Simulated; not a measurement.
# HgPd: from a guess to a relaxed structure, part 2 of 3

The task: take a trial cell of HgPd to zero force and stress.

DFT PBE, scalar-relativistic, plane waves, PAW. Earlier steps stand in the parts before.

## 3. A loose first relaxation

Contents of input.yaml:

```yaml
crystal:
  lattice:
    - [3.974697, 0.0, 0.0]
    - [0.0, 3.974697, 0.0]
    - [0.0, 0.0, 14.0]
  atoms:
    - { symbol: Hg, position: [0.0, 0.0, 0.5] }
    - { symbol: Pd, position: [0.5, 0.5, 0.5] }
  periodic: [true, true, false]
basis:
  ecutwfc: 420
kpoints:
  mp_grid: { grid: [4, 4, 1] }
hamiltonian:
  xc: pbe
scf:
  occupations: { method: gaussian, width: 0.1 }
  lower_state_search: "off"
output:
  forces: true
  stress: true
  eigenvalues: true
relax:
  adjacent_minimum: "off"
  f_tol: 0.04
  max_steps: 70
  cell: { stress_2d_tol: 0.16 }
```

Command:

```sh
dft run input.yaml --threads 1 --pin off --max-ram 2048MiB --backend cpu --events-out ev --progress --plain --runs-dir out
```

Output:

```text
Warning: crystal.periodic: the lattice vector that does not repeat stood 0.000° off the slab's normal, 14.000 Å along it as the deck builds it. The run solves the slab on a vector along the normal, 23.800 Å long, with every atom where it was (on the deck's vector they left 14.00 Å outside them, and the widest stretch free of ions among them is 0.00 Å). A fractional position that the run reports is one of the run's cell, which starts as this one, and not of the deck's: it goes into a deck with that cell's vectors. The slab on that cell runs as it stands in a deck that lists each atom with its symbol and moment, types crystal.periodic and leaves out crystal.checkpoint, crystal.saddle_side, crystal.structure_sha256, crystal.space_group, crystal.setting, crystal.reduce_to_primitive, crystal.supercell, crystal.defects and each atom's wyckoff. Where those keys changed the vectors of the plane, lay the indices of each lattice_plane and lattice_line anew on these rows. Along the normal they count this vector already. An outside_sphere can name other atoms there (type this run's as sites). In the order of the run's atom list the slab is: crystal.lattice: [[3.974697, 0.0, 0.0], [0.0, 3.974697, 0.0], [0.0, 0.0, 23.8]]; position: [0.0, 0.0, 0.2941176470588235]; position: [0.5, 0.5, 0.2941176470588235];
Warning: RAYON_NUM_THREADS=1 ignored (pool sized by the plan → 1); use --threads N
crystal.periodic: the lattice vector that does not repeat stood 0.000° off the slab's normal, 14.000 Å along it as the deck builds it. The run solves the slab on a vector along the normal, 23.800 Å long, with every atom where it was (on the deck's vector they left 14.00 Å outside them, and the widest stretch free of ions among them is 0.00 Å). A fractional position that the run reports is one of the run's cell, which starts as this one, and not of the deck's: it goes into a deck with that cell's vectors. The slab on that cell runs as it stands in a deck that lists each atom with its symbol and moment, types crystal.periodic and leaves out crystal.checkpoint, crystal.saddle_side, crystal.structure_sha256, crystal.space_group, crystal.setting, crystal.reduce_to_primitive, crystal.supercell, crystal.defects and each atom's wyckoff. Where those keys changed the vectors of the plane, lay the indices of each lattice_plane and lattice_line anew on these rows. Along the normal they count this vector already. An outside_sphere can name other atoms there (type this run's as sites). In the order of the run's atom list the slab is: crystal.lattice: [[3.974697, 0.0, 0.0], [0.0, 3.974697, 0.0], [0.0, 0.0, 23.8]]; position: [0.0, 0.0, 0.2941176470588235]; position: [0.5, 0.5, 0.2941176470588235];
Engine: dft, aarch64-unknown-linux-gnu
Pseudopotentials: kind: paw
Pseudopotential: Hg, paw, valence charge 20, recommended cutoff 420 eV (normal), Hg.paw
Pseudopotential: Pd, paw, valence charge 18, recommended cutoff 420 eV (normal), Pd.paw
Functional definition: PBE
  parameter kappa = 0.804
  parameter beta = 0.06672455060314922
  exchange = pbe_x(kappa = kappa, mu = beta*pi^2/3)
  correlation = pbe_c(beta = beta)
Crystal: 2 atoms, lattice volume = 375.998 Å³
Basis set: ecut = 420 eV, 7383 PW (Γ), exchange–correlation on 54×54×320 points (8 copies of the dense FFT grid, shifted against one another)
Bands: 23, of which v1, the nominal top of the filled ones, is band 19 counted from 1 (18 counted from 0)
Symmetry: 16 space group operations
Space group: P4/mmm (ITA 123), of the structure as read, at distance tolerance 7.2e-5 Å
k-points: 6 of 16
Non-local potential: Hg, projectors of the file, l = 0: 3, l = 1: 2, l = 2: 2, l = 3: 1
Non-local potential: Pd, projectors of the file, l = 0: 2, l = 1: 2, l = 2: 2, l = 3: 1
PAW form: soft (Blöchl's): semilocal exchange-correlation on the pseudo side does not see the compensation charge
PAW one-centre angular grid: Hg, 590 points (default); XC on 64 Gauss nodes
PAW one-centre angular grid: Pd, 590 points (default); XC on 64 Gauss nodes
Initial density: superposition of atomic densities (neutral atoms: chi_scale 0, normalization atom), corrected by the library's trained network
Initial wavefunctions: pseudopotential atomic-orbital guess
Functional: x = pbe(κ = 0.804, μ = 0.2195149727645171), c = pbe(β = 0.06672455060314922)
SCF iter   1: F=—  HF=-20785.286226 eV  |F-HF|=—  |Δ(HF+E_count)|=         —  Δρ=3.94e-3  dr2=3.20e-2  ethr=1.77e-3  ⟨swp⟩=12.0  Hψ=961  notcnv=0
preconditioner: auto → LDOS  [insulator: Δε(μ)=0.462 eV  Ē_g=7.346 eV  σ=0.100 eV  W_gap=0.50  n_scr=42 (ndim 8)  ℏωp=9.0 eV  f_vac=0.818  D(μ)=1.41/eV (n_scr^D=6)  ε∞_Penn≈2.5  β→1.0]
SCF iter   2: F=—  HF=-20785.294446 eV  |F-HF|=—  |Δ(HF+E_count)|=   8.22e-3  Δρ=3.18e-3  dr2=3.96e-2  ethr=8.43e-5  ⟨swp⟩=3.8  Hψ=395  notcnv=0  defer=1
SCF iter   3: F=—  HF=-20785.287918 eV  |F-HF|=—  |Δ(HF+E_count)|=   6.53e-3  Δρ=6.51e-4  dr2=1.23e-3  ethr=8.43e-5  ⟨swp⟩=2.2  Hψ=241  notcnv=0  defer=1
SCF iter   4: F=—  HF=-20785.287583 eV  |F-HF|=—  |Δ(HF+E_count)|=   3.35e-4  Δρ=6.34e-5  dr2=1.84e-5  ethr=3.24e-6  ⟨swp⟩=3.7  Hψ=313  notcnv=0  defer=1
SCF iter   5: F=—  HF=-20785.287692 eV  |F-HF|=—  |Δ(HF+E_count)|=   1.09e-4  Δρ=2.05e-5  dr2=8.74e-7  ethr=4.85e-8  ⟨swp⟩=3.5  Hψ=299  notcnv=0  defer=1
SCF iter   6: F=—  HF=-20785.287692 eV  |F-HF|=—  |Δ(HF+E_count)|=   6.41e-7  Δρ=7.27e-6  dr2=2.33e-7  ethr=2.63e-10  ⟨swp⟩=14.0  Hψ=930  notcnv=0
iter 7 did not close the SCF: its close was put off until two iterations running show no level that it waits for move by more than its bar (scf_convergence_deferred on its scf_iter line)
SCF iter   7: F=-20785.287693 eV  HF=-20785.287693 eV  |F-HF|=2.66e-9  |Δ(HF+E_count)|=   9.61e-8  Δρ=2.98e-6  dr2=3.47e-8  ethr=2.63e-10  ⟨swp⟩=8.3  Hψ=618  notcnv=0
SCF iter   8: F=-20785.287693 eV  HF=-20785.287693 eV  |F-HF|=1.09e-8  |Δ(HF+E_count)|=   6.77e-9  Δρ=5.77e-7  dr2=1.36e-9  ethr=9.13e-11  ⟨swp⟩=4.2  Hψ=580  notcnv=0
SCF 1 converged in 8 iterations: F = -20785.287693 eV  dr2 = 1.36e-9
relax step   1: F+E_penalty+E_count = -20785.28769253 eV  Δ(F+E_penalty+E_count) = +0.000e0 eV  max|allowed force component| = 3.155e-30 eV/Å  Δτ_max = 0.0000 Å  P = -2.473 N/m  Ω = 375.998 Å³  fix = [c, alpha, beta]  reactions: c +0.000 N/m  (8 SCF iters, dr2 threshold 1.00e-7 eV, accepted)
Crystal: 2 atoms, lattice volume = 353.700 Å³
Basis set: ecut = 420 eV, 6967 PW (Γ), exchange–correlation on 54×54×320 points (8 copies of the dense FFT grid, shifted against one another)
Initial density: handed on by an earlier stage of this run
Initial wavefunctions: those handed on with the density
iter 1 solved again at ethr=5.12e-5 eV; its pass at ethr=3.10e-3 eV (dr2=1.95e-2 eV) is discarded
SCF iter   1: F=—  HF=-20785.393853 eV  |F-HF|=—  |Δ(HF+E_count)|=         —  Δρ=2.05e-3  dr2=2.02e-2  ethr=5.12e-5  ⟨swp⟩=3.0  Hψ=920  notcnv=0
preconditioner: auto → LDOS  [insulator: Δε(μ)=0.312 eV  Ē_g=7.600 eV  σ=0.100 eV  W_gap=0.50  n_scr=42 (ndim 8)  ℏωp=9.3 eV  f_vac=0.818  D(μ)=1.44/eV (n_scr^D=6)  ε∞_Penn≈2.5  β→1.0]
SCF iter   2: F=—  HF=-20785.391790 eV  |F-HF|=—  |Δ(HF+E_count)|=   2.06e-3  Δρ=1.94e-3  dr2=1.21e-2  ethr=5.12e-5  ⟨swp⟩=2.8  Hψ=245  notcnv=0
SCF iter   3: F=—  HF=-20785.390332 eV  |F-HF|=—  |Δ(HF+E_count)|=   1.46e-3  Δρ=3.54e-4  dr2=5.82e-4  ethr=3.19e-5  ⟨swp⟩=3.0  Hψ=241  notcnv=0
SCF iter   4: F=—  HF=-20785.390306 eV  |F-HF|=—  |Δ(HF+E_count)|=   2.57e-5  Δρ=9.62e-5  dr2=3.05e-5  ethr=1.53e-6  ⟨swp⟩=3.3  Hψ=270  notcnv=0
SCF iter   5: F=—  HF=-20785.390382 eV  |F-HF|=—  |Δ(HF+E_count)|=   7.56e-5  Δρ=2.76e-5  dr2=2.51e-6  ethr=8.03e-8  ⟨swp⟩=3.0  Hψ=242  notcnv=0
SCF iter   6: F=—  HF=-20785.390385 eV  |F-HF|=—  |Δ(HF+E_count)|=   3.00e-6  Δρ=7.46e-6  dr2=2.52e-7  ethr=6.60e-9  ⟨swp⟩=3.2  Hψ=282  notcnv=0
iter 7 did not close the SCF: its close was put off until two iterations running show no level that it waits for move by more than its bar (scf_convergence_deferred on its scf_iter line)
SCF iter   7: F=-20785.390385 eV  HF=-20785.390385 eV  |F-HF|=4.33e-8  |Δ(HF+E_count)|=   1.88e-7  Δρ=1.91e-6  dr2=1.52e-8  ethr=5.26e-10  ⟨swp⟩=11.7  Hψ=761  notcnv=0
SCF iter   8: F=-20785.390385 eV  HF=-20785.390385 eV  |F-HF|=2.84e-9  |Δ(HF+E_count)|=   4.24e-8  Δρ=7.66e-7  dr2=1.18e-9  ethr=3.99e-11  ⟨swp⟩=3.8  Hψ=529  notcnv=0
SCF 2 converged in 8 iterations: F = -20785.390385 eV  dr2 = 1.18e-9
relax step   2: F+E_penalty+E_count = -20785.39038522 eV  Δ(F+E_penalty+E_count) = -1.027e-1 eV  max|allowed force component| = 1.262e-29 eV/Å  Δτ_max = 0.0000 Å  P = -0.846 N/m  Ω = 353.700 Å³  energy of the carried Pulay correction = +8.952e-4 eV  fix = [c, alpha, beta]  reactions: c +0.000 N/m  (8 SCF iters, dr2 threshold 2.00e-7 eV, accepted)
Crystal: 2 atoms, lattice volume = 342.877 Å³
Basis set: ecut = 420 eV, 6687 PW (Γ), exchange–correlation on 54×54×320 points (8 copies of the dense FFT grid, shifted against one another)
iter 1 solved again at ethr=1.26e-5 eV; its pass at ethr=3.10e-3 eV (dr2=4.77e-3 eV) is discarded
SCF iter   1: F=—  HF=-20785.399498 eV  |F-HF|=—  |Δ(HF+E_count)|=         —  Δρ=1.05e-3  dr2=5.07e-3  ethr=1.26e-5  ⟨swp⟩=3.5  Hψ=934  notcnv=0
preconditioner: auto → LDOS  [insulator: Δε(μ)=0.329 eV  Ē_g=7.759 eV  σ=0.100 eV  W_gap=0.52  n_scr=42 (ndim 8)  ℏωp=9.4 eV  f_vac=0.818  D(μ)=1.58/eV (n_scr^D=6)  ε∞_Penn≈2.5  β→1.0]
SCF iter   2: F=—  HF=-20785.398908 eV  |F-HF|=—  |Δ(HF+E_count)|=   5.90e-4  Δρ=9.61e-4  dr2=2.79e-3  ethr=1.26e-5  ⟨swp⟩=2.7  Hψ=240  notcnv=0
SCF iter   3: F=—  HF=-20785.398587 eV  |F-HF|=—  |Δ(HF+E_count)|=   3.20e-4  Δρ=1.89e-4  dr2=1.53e-4  ethr=7.34e-6  ⟨swp⟩=2.8  Hψ=260  notcnv=0
SCF iter   4: F=—  HF=-20785.398639 eV  |F-HF|=—  |Δ(HF+E_count)|=   5.15e-5  Δρ=4.92e-5  dr2=9.35e-6  ethr=4.04e-7  ⟨swp⟩=3.0  Hψ=249  notcnv=0
SCF iter   5: F=—  HF=-20785.398642 eV  |F-HF|=—  |Δ(HF+E_count)|=   2.81e-6  Δρ=1.51e-5  dr2=6.63e-7  ethr=2.46e-8  ⟨swp⟩=3.3  Hψ=267  notcnv=0
iter 6 did not close the SCF: its close was put off until two iterations running show no level that it waits for move by more than its bar (scf_convergence_deferred on its scf_iter line)
SCF iter   6: F=-20785.398643 eV  HF=-20785.398643 eV  |F-HF|=6.78e-8  |Δ(HF+E_count)|=   1.42e-6  Δρ=3.24e-6  dr2=4.78e-8  ethr=5.26e-10  ⟨swp⟩=13.5  Hψ=821  notcnv=0
iter 7 did not close the SCF: its close was put off until two iterations running show no level that it waits for move by more than its bar (scf_convergence_deferred on its scf_iter line)
SCF iter   7: F=-20785.398643 eV  HF=-20785.398643 eV  |F-HF|=1.81e-8  |Δ(HF+E_count)|=   7.08e-8  Δρ=6.73e-7  dr2=1.57e-9  ethr=1.26e-10  ⟨swp⟩=5.5  Hψ=564  notcnv=0
SCF iter   8: F=-20785.398643 eV  HF=-20785.398643 eV  |F-HF|=1.22e-9  |Δ(HF+E_count)|=   1.72e-8  Δρ=9.80e-8  dr2=3.32e-11  ethr=4.14e-12  ⟨swp⟩=4.0  Hψ=467  notcnv=0
SCF 3 converged in 8 iterations: F = -20785.398643 eV  dr2 = 3.32e-11
relax step   3: F+E_penalty+E_count = -20785.39864323 eV  Δ(F+E_penalty+E_count) = -8.258e-3 eV  max|allowed force component| = 1.578e-29 eV/Å  Δτ_max = 0.0000 Å  P = +0.346 N/m  Ω = 342.877 Å³  energy of the carried Pulay correction = +1.350e-3 eV  fix = [c, alpha, beta]  reactions: c +0.000 N/m  (8 SCF iters, dr2 threshold 2.00e-7 eV, accepted)
Crystal: 2 atoms, lattice volume = 345.622 Å³
Basis set: ecut = 420 eV, 6735 PW (Γ), exchange–correlation on 54×54×320 points (8 copies of the dense FFT grid, shifted against one another)
iter 1 solved again at ethr=7.28e-7 eV; its pass at ethr=3.10e-3 eV (dr2=2.77e-4 eV) is discarded
SCF iter   1: F=—  HF=-20785.399820 eV  |F-HF|=—  |Δ(HF+E_count)|=         —  Δρ=2.69e-4  dr2=3.39e-4  ethr=7.28e-7  ⟨swp⟩=3.5  Hψ=929  notcnv=0
preconditioner: auto → LDOS  [insulator: Δε(μ)=0.333 eV  Ē_g=7.754 eV  σ=0.100 eV  W_gap=0.50  n_scr=42 (ndim 8)  ℏωp=9.4 eV  f_vac=0.818  D(μ)=1.45/eV (n_scr^D=6)  ε∞_Penn≈2.5  β→1.0]
SCF iter   2: F=—  HF=-20785.399777 eV  |F-HF|=—  |Δ(HF+E_count)|=   4.27e-5  Δρ=2.75e-4  dr2=2.39e-4  ethr=7.28e-7  ⟨swp⟩=2.3  Hψ=246  notcnv=0
SCF iter   3: F=—  HF=-20785.399764 eV  |F-HF|=—  |Δ(HF+E_count)|=   1.37e-5  Δρ=4.59e-5  dr2=9.66e-6  ethr=6.28e-7  ⟨swp⟩=3.0  Hψ=255  notcnv=0
SCF iter   4: F=—  HF=-20785.399815 eV  |F-HF|=—  |Δ(HF+E_count)|=   5.16e-5  Δρ=1.12e-5  dr2=4.52e-7  ethr=2.54e-8  ⟨swp⟩=3.0  Hψ=255  notcnv=0
iter 5 did not close the SCF: its close was put off until two iterations running show no level that it waits for move by more than its bar (scf_convergence_deferred on its scf_iter line)
SCF iter   5: F=-20785.399816 eV  HF=-20785.399816 eV  |F-HF|=1.86e-7  |Δ(HF+E_count)|=   7.59e-7  Δρ=3.81e-6  dr2=4.52e-8  ethr=5.26e-10  ⟨swp⟩=11.3  Hψ=765  notcnv=0
iter 6 did not close the SCF: its close was put off until two iterations running show no level that it waits for move by more than its bar (scf_convergence_deferred on its scf_iter line)
SCF iter   6: F=-20785.399816 eV  HF=-20785.399816 eV  |F-HF|=1.15e-8  |Δ(HF+E_count)|=   1.94e-7  Δρ=8.21e-7  dr2=2.79e-9  ethr=1.19e-10  ⟨swp⟩=5.2  Hψ=579  notcnv=0
SCF iter   7: F=-20785.399816 eV  HF=-20785.399816 eV  |F-HF|=2.77e-9  |Δ(HF+E_count)|=   9.55e-9  Δρ=2.45e-7  dr2=1.98e-10  ethr=7.34e-12  ⟨swp⟩=4.0  Hψ=490  notcnv=0
SCF 4 converged in 7 iterations: F = -20785.399816 eV  dr2 = 1.98e-10
relax step   4: F+E_penalty+E_count = -20785.39981625 eV  Δ(F+E_penalty+E_count) = -1.173e-3 eV  max|allowed force component| = 6.465e-27 eV/Å  Δτ_max = 0.0000 Å  P = +0.015 N/m  Ω = 345.622 Å³  energy of the carried Pulay correction = +1.233e-3 eV  fix = [c, alpha, beta]  reactions: c +0.000 N/m  (7 SCF iters, dr2 threshold 2.00e-7 eV, accepted)
Initial wavefunctions: pseudopotential atomic-orbital guess (no wavefunctions were taken with the density)
iter 1 solved again at ethr=1.12e-5 eV; its pass at ethr=3.10e-3 eV (dr2=4.26e-3 eV) is discarded
SCF iter   1: F=—  HF=-20785.398434 eV  |F-HF|=—  |Δ(HF+E_count)|=         —  Δρ=9.38e-5  dr2=5.22e-6  ethr=1.12e-5  ⟨swp⟩=3.8  Hψ=1321  notcnv=0
eigensolver tolerance schedule: the retry pair's looser diagonalisation over-reported the residual by 816.22 of it (diagonalisation noise at an unbounded share of the residual, at the tolerance the schedule requests for it); recorded, not acted on — ethr = c·dr2/N_el stays at c = 1.0e-1
preconditioner: auto → LDOS  [insulator: Δε(μ)=0.332 eV  Ē_g=7.748 eV  σ=0.100 eV  W_gap=0.50  n_scr=42 (ndim 8)  ℏωp=9.4 eV  f_vac=0.818  D(μ)=1.46/eV (n_scr^D=6)  ε∞_Penn≈2.5  β→1.0]
SCF iter   2: F=—  HF=-20785.398409 eV  |F-HF|=—  |Δ(HF+E_count)|=   2.49e-5  Δρ=4.06e-5  dr2=4.68e-6  ethr=1.37e-8  ⟨swp⟩=5.3  Hψ=465  notcnv=0
SCF iter   3: F=—  HF=-20785.398391 eV  |F-HF|=—  |Δ(HF+E_count)|=   1.84e-5  Δρ=1.70e-5  dr2=8.34e-7  ethr=1.23e-8  ⟨swp⟩=2.5  Hψ=261  notcnv=0
SCF iter   4: F=—  HF=-20785.398219 eV  |F-HF|=—  |Δ(HF+E_count)|=   1.72e-4  Δρ=3.33e-6  dr2=2.61e-8  ethr=2.20e-9  ⟨swp⟩=3.5  Hψ=300  notcnv=0
SCF iter   5: F=—  HF=-20785.398219 eV  |F-HF|=—  |Δ(HF+E_count)|=   3.56e-8  Δρ=5.67e-7  dr2=6.39e-10  ethr=6.87e-11  ⟨swp⟩=3.0  Hψ=289  notcnv=0
SCF iter   6: F=—  HF=-20785.398219 eV  |F-HF|=—  |Δ(HF+E_count)|=   1.55e-8  Δρ=2.59e-7  dr2=2.77e-10  ethr=1.00e-12  ⟨swp⟩=12.5  Hψ=837  notcnv=0
SCF iter   7: F=-20785.398219 eV  HF=-20785.398219 eV  |F-HF|=6.18e-11  |Δ(HF+E_count)|=   1.17e-9  Δρ=4.59e-8  dr2=4.20e-12  ethr=1.00e-12  ⟨swp⟩=6.5  Hψ=590  notcnv=0
SCF 5 converged in 7 iterations: F = -20785.398219 eV  dr2 = 4.20e-12
relax step   5: F+E_penalty+E_count = -20785.39821939 eV  Δ(F+E_penalty+E_count) = +1.597e-3 eV  max|allowed force component| = 6.499e-27 eV/Å  Δτ_max = 0.0000 Å  P = +0.022 N/m  Ω = 345.622 Å³  fix = [c, alpha, beta]  reactions: c +0.000 N/m  stress off target by 2.25e-2 N/m on what of the cell is left free  SCF on the basis re-selected at this cell (its energy is not comparable with the rows above)  (7 SCF iters)
basis re-selected at this cell: Δ(F+E_penalty+E_count) = +1.597e-3 eV, ΔP = +0.007 N/m vs the last step (what re-selecting the basis moved, of the pressure what is left beyond the Pulay correction that the steps carried, after the strain that the cell walked since its last selection, with what the two solves' SCF thresholds leave and, on support functions, any second-order correction that the steps lacked; it is no measure of the basis error at this ecutwfc). This SCF's stress stands 2.25e-2 N/m from its target on what of the cell is left free (relax.cell.stress_2d_tol is 1.60e-1 N/m) and its largest allowed force component is 6.50e-27 eV/Å (relax.f_tol is 4.00e-2 eV/Å): within both
SCF converged after 7 iterations
Free energy (F): -20785.398219 eV
Harris-Foulkes:  -20785.398219 eV  (|F-HF|=6.18e-11)
Internal energy: -20785.390938 eV  (E = F + TS)
E sigma→0 (E₀):  -20785.394578 eV
Entropy (-TS):   -0.007282 eV (-3.641 meV/atom)
Fermi energy:    -4.758315 eV
--- Per-component energies (eV) ---
  E_band       = -1326.848990
  E_kinetic    = 1120.820846
  E_local      = -53197.608273  (includes V_loc(G=0)·N_el)
  E_nonlocal   = 291.867916
  E_hartree    = 25852.596565
  E_xc         = -387.650321
  E_vxc        = -471.684165  (∫ρ·V_xc dr)
  E_paw        = -13697.321603  (= ΣΔE_a)
  E_vpaw       = -775.439667  (= ΣTr[D̂ρ^β])
  E_aug_tail   = 0.001108  (compensation charges beyond the density's cutoff)
  E_ewald      = 19231.902825
  E_smearing   = -0.007282  (= −TS)
  E_closure    = -0.000000  (closes the sum)
  Σ components = -20785.398219   (vs F -20785.398219, Δ=0.00e0)
--- Forces (eV/Å), atoms counted from 1 ---
  atom   1  Hg     0.00000000     0.00000000     0.00000000
  atom   2  Pd    -0.00000000    -0.00000000     0.00000000
  max |Σ_I F_I| component: 1.11e-26 eV/Å
--- 2D stress c σ (N/m, compression-positive) ---
        0.022457      -0.000000       0.000000
       -0.000000       0.022457       0.000000
        0.000000       0.000000       0.000000
  P = ½ c Tr σ = 0.0225 N/m
--- Band table (eV; the first three rows and the last of 6) ---
  k-point 0: bands = ["-118.9652", "-87.7057", "-67.4316", "-67.4316", "-67.3782", "-53.6190", "-53.6190", "-53.2389", "-11.7126", "-11.6433", "-11.6245", "-10.7948", "-10.7948", "-9.8592", "-5.8748", "-5.6551", "-5.6551", "-5.6133", "-4.9236", "-3.6987", "-0.2967 (-0.3088°)", "0.1387", "0.8086"]
  k-point 1: bands = ["-118.9652", "-87.7057", "-67.4321", "-67.4314", "-67.3782", "-53.6220", "-53.6198", "-53.2387", "-11.4268", "-11.4016", "-11.1679", "-10.8599", "-10.7533", "-9.4800", "-6.1811", "-6.0970", "-5.9386", "-5.7323", "-5.6548", "-2.5685", "-2.5615", "0.3426", "0.8112"]
  k-point 2: bands = ["-118.9652", "-87.7056", "-67.4326", "-67.4312", "-67.3781", "-53.6251", "-53.6206", "-53.2386", "-11.1938", "-11.1048", "-10.9234", "-10.7107", "-10.6912", "-7.9854", "-7.3901", "-6.8060", "-6.3842", "-5.8139", "-5.8104", "-4.7592", "-0.3579", "0.0614", "2.1232"]
  k-point 5: bands = ["-118.9652", "-87.7055", "-67.4332", "-67.4332", "-67.3780", "-53.6224", "-53.6224", "-53.2383", "-11.6504", "-11.0164", "-11.0164", "-11.0015", "-10.5636", "-8.7040", "-5.7913", "-5.7568", "-5.7568", "-5.5122", "-3.6204", "-3.6204", "-2.2954", "-0.4408", "0.4928"]
  ° read free of the cell's end (the report's vacuum.weakly_bound_levels)
--- Relaxed structure (4 steps of the walk, 4 accepted, 1 SCFs on fresh bases) ---
  F+E_penalty+E_count = -20785.39821939 eV   max|allowed force component| = 6.499e-27 eV/Å   (the final SCF, on the basis selected at the relaxed cell)
  cell:  # Å, volume = 345.6217 Å³
    - [3.810763804796963, -1.8030112242402578e-33, 0.0]
    - [-1.8030112242402578e-33, 3.8107638047969625, 0.0]
    - [0.0, 0.0, 23.8]
  atoms:
    - { symbol: Hg, position: [-4.84547613160981e-35, 0.0, 0.2941176470588235] }
    - { symbol: Pd, position: [0.49999999999999994, 0.4999999999999999, 0.2941176470588235] }
```

It took 25 s on 1 thread of Arm Neoverse V1, shared host; peak memory 0.48 GiB.

Relaxation path:

| step | energy from step 1 (eV/cell) | largest force component (eV/Å) | area (Å²) |
| --- | --- | --- | --- |
| 1 | 0.0000 | 0.0000 | 15.798 |
| 2 | -0.1027 | 0.0000 | 14.861 |
| 3 | -0.1110 | 0.0000 | 14.407 |
| 4 | -0.1121 | 0.0000 | 14.522 |
| 5 | -0.1105 | 0.0000 | 14.522 |

Step 1 is the start. The plane-wave basis is chosen anew at step 5, where the geometry repeats and the energy can jump. The program itself set the box along c to 23.8 Å, to cut off the images.

|  | before | after |
| --- | --- | --- |
| a (Å) | 3.975 | 3.811 |
| b (Å) | 3.975 | 3.811 |
| γ (°) | 90.0 | 90.0 |
| area (Å²/atom) | 7.90 | 7.26 |
| thickness between outermost nuclei (Å) | 0.00 | 0.00 |
| shortest distance (Å) | 2.811 | 2.695 |
| layer group | p4/mmm (No. 61) | p4/mmm (No. 61) |

[end of part 2 of 3]
